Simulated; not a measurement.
**TiH2 (singlet): inputs that go wrong at scale of all distances = 2.025**

2 inputs are run for TiH2 (singlet) as typed; the log has to tell whether the result can be used and what must change.

Method: the settings change from run to run; program: unnamed code, Gaussian basis.

15 further runs of the same task are left out: 4 for a known fault of the program, 10 that didn't finish, 1 set aside as unsound or not needed.

## 1. The geometry

The geometry derives from a PBE0/def2-TZVP stationary point (not a proven minimum). All distances are scaled together.

3 atoms, charge 0, spin multiplicity 1.

Atoms are counted from 1 here; the program's logs count them from 0.

No contacts short enough for the rule that draws bonds.

## 2. Input 1

The input, in.yaml:

```yaml
crystal:
  periodic: [false, false, false]
  atoms:
    - {symbol: Ti, position_ang: [0.000000, 0.000000, 0.000000]}
    - {symbol: H, position_ang: [0.000000, 0.000000, -3.740985]}
    - {symbol: H, position_ang: [0.000000, 0.000000, 3.740985]}
basis:
  gaussian: {orbitals: def2-SVP}
magnetization: {spin_polarized: false}
correlation: {method: fic_mrcisd_q, electrons: valence}
scf: {lower_state_search: off}
output: {forces: true}
```

The run is started by

```console
$ dft run in.yaml --threads 1 --pin off --events-out ev --progress --plain --max-ram 2393MiB
```

Log:

```text
Error: this correlation method needs an active space: name one as the reference
```

Run time: 0.03 s. Hardware: 1 thread of Arm Neoverse V1, shared host.

**Diagnosis.** The run was refused. This method needs an active space and has none. Cure: add an active_space block.

## 3. Input 2

The input, in.yaml:

```yaml
crystal:
  periodic: [false, false, false]
  atoms:
    - {symbol: Ti, position_ang: [0.000000, 0.000000, 0.000000]}
    - {symbol: H, position_ang: [0.000000, 0.000000, -3.740985]}
    - {symbol: H, position_ang: [0.000000, 0.000000, 3.740985]}
basis:
  gaussian: {orbitals: aug-cc-pVDZ}
correlation: {active_space: {window: {electrons: 2, orbitals: 2}}}
accuracy: high
magnetization: {spin_polarized: true, initial_magnetization: 0}
```

Launched as before.

Log:

```text
Error: invalid value for `correlation.active_space`: it starts from restricted Hartree–Fock orbitals; set hamiltonian.xc: hf without magnetization.spin_polarized
```

It took 0.03 s on 1 thread of Arm Neoverse V1, shared host.

What is wrong: The run was refused. An active space is asked on unrestricted orbitals. Fix: drop spin_polarized: true.

## 4. Summary

```
input                    level    ended                                              cause    time
    1  'fic_mrcisd_q'/def2-SVP  refused     this method needs an active space and has none  0.03 s
    2  CASSCF(2,2)/aug-cc-pVDZ  refused  an active space is asked on unrestricted orbitals  0.03 s
```

2 refused.
